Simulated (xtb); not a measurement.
**C4H7 (SMILES C=[C]CC) at GFN1-xTB**

What is the electronic atomisation energy of C4H7 at GFN1-xTB? 

The calculation is run with xtb 6.7.1.

7 further runs of the same task are left out: 7 set aside as unsound or not needed.

## 1. The molecule

The species is C4H7 (11 atoms), meant as a doublet with charge 0. As SMILES, `C=[C]CC`. Geometry: relaxed at GFN2-xTB.

Bond lengths: C1–C2 1.292 Å, C2–C3 1.458 Å, C3–C4 1.535 Å, C1–H5 1.081 Å, C1–H6 1.094 Å, C3–H7 1.097 Å, C3–H8 1.097 Å, C4–H9 1.087 Å, C4–H10 1.087 Å, C4–H11 1.088 Å. Some angles: C1–C2–C3 144.6°, C2–C3–C4 112.2°, C2–C1–H5 122.1°, C2–C1–H6 124.2°, C2–C3–H7 109.4°, C2–C3–H8 109.3°, C4–C3–H7 108.7°, C4–C3–H8 108.7°, C3–C4–H9 110.3°, C3–C4–H10 110.3°.

## 2. Energy and gradient at GFN1-xTB

xcontrol

```
$chrg 0
$spin 1
$end
```

coord

```
$coord angs
    -1.0162600     1.8589200     0.4478900  C
    -0.3475900     0.8329300     0.0350300  C
    -0.0116700    -0.5583900     0.3149000  C
     0.9453000    -1.1462400    -0.7311000  C
    -1.0107100     2.7998700    -0.0846900  H
    -1.6317800     1.8682100     1.3528100  H
     0.4603800    -0.6279500     1.3028000  H
    -0.9299600    -1.1580200     0.3290200  H
     1.8727200    -0.5789800    -0.7545600  H
     0.4931700    -1.1082900    -1.7191900  H
     1.1763900    -2.1820700    -0.4929000  H
$end
```

The run is started by

```sh
$ xtb --gfn 1 --grad --input xcontrol -- coord | tee coord.out
```

Log:

```text
* xtb version 6.7.1
[...]
          :  # basis functions                  30          :
[...]
          :  # electrons                        23          :
[...]
          :  Hamiltonian                  GFN1-xTB          :
[...]
          :  net charge                          0          :
          :  unpaired electrons                  1          :
[...]
   *** convergence criteria satisfied after 9 iterations ***
[...]
         ::                     SUMMARY                     ::
         :::::::::::::::::::::::::::::::::::::::::::::::::::::
         :: total energy             -12.109668829924 Eh    ::
         :: gradient norm              0.010198902232 Eh/a0 ::
         :: HOMO-LUMO gap              3.257532799457 eV    ::
         ::.................................................::
         :: SCC energy               -12.315140137154 Eh    ::
         :: -> electrostatic           0.000922663914 Eh    ::
         :: repulsion energy           0.208331852883 Eh    ::
         :: dispersion energy         -0.002860545653 Eh    ::
         :: halogen bond corr.         0.000000000000 Eh    ::
         :: add. restraining           0.000000000000 Eh    ::
         :: total charge               0.000000000000 e     ::
         :::::::::::::::::::::::::::::::::::::::::::::::::::::
[...]
        12        1.0000           -0.3374072              -9.1813 (HOMO)
        13                         -0.2176951              -5.9238 (LUMO)
[...]
     #   Z sym  total        # sym  WBO       # sym  WBO       # sym  WBO
 ---------------------------------------------------------------------------
     1   6 C    3.990 --     2 C    2.061     5 H    0.948     6 H    0.916
     2   6 C    3.338 --     1 C    2.061     3 C    1.081
     3   6 C    3.999 --     2 C    1.081     4 C    0.988     8 H    0.951
                             7 H    0.950
     4   6 C    3.995 --    11 H    0.989     9 H    0.988    10 H    0.988
                             3 C    0.988
     5   1 H    1.016 --     1 C    0.948
     6   1 H    0.997 --     1 C    0.916
     7   1 H    1.009 --     3 C    0.950
     8   1 H    1.009 --     3 C    0.951
     9   1 H    1.010 --     4 C    0.988
    10   1 H    1.010 --     4 C    0.988
    11   1 H    1.006 --     4 C    0.989
[...]
          | TOTAL ENERGY              -12.109668829924 Eh   |
          | GRADIENT NORM               0.010198902232 Eh/α |
          | HOMO-LUMO GAP               3.257532799457 eV   |
           -------------------------------------------------
[...]
```

Standard error:

```text
normal termination of xtb
```

Run time: 0.025 s. Hardware: 1 thread of Intel Xeon 6975P-C (Granite Rapids), shared host.

## 3. The C atom: a single-point energy at GFN1-xTB

struc.xyz

```xyz
1
C
C      0.00000000     0.00000000     0.00000000
```

Run the same way, it converges to -1.73932 Eh (log not shown).

## 4. The H atom: the energy at GFN1-xTB

xtb.inp

```
$chrg 0
$spin 1
$end
```

coord

```
$coord
      0.000000000000      0.000000000000      0.000000000000  h
$end
```

Run the same way, it converges to -0.40143 Eh (log not shown).

## 5. Results

At GFN1-xTB:

| quantity | value |
| --- | --- |
| molecule: total energy | -12.10967 Eh |
| molecule: dipole moment | 0.88 D |
| molecule: HOMO energy (partly filled) | -9.18 eV |
| molecule: LUMO energy | -5.92 eV |
| molecule: dispersion energy | -7.51 kJ/mol |
| molecule: largest force on an atom | 0.358 eV/Å |
| C atom: total energy | -1.73932 Eh |
| C atom: dipole moment | 0.00 D |
| C atom: HOMO energy (partly filled) | -10.05 eV |
| C atom: LUMO energy | -10.05 eV |
| H atom: total energy | -0.40143 Eh |
| H atom: dipole moment | 0.00 D |
| H atom: HOMO energy (partly filled) | -10.92 eV |
| electronic atomisation energy | 63.739 eV |

The method runs without spin polarisation, so open shells lack the exchange term that lowers high spin: such energies come out too high. The largest force (molecule) is 0.36 eV/Å: the shape isn't a stationary point for this species at this level. Taking the molecule apart into free atoms costs 63.74 eV (1470 kcal/mol), before zero-point energy and without spin-orbit coupling. Tight-binding and semi-empirical models aren't fitted to free atoms, so this value can be far from the true one. Mulliken charges (molecule) run from -0.09 on C1 to +0.05 on H6.
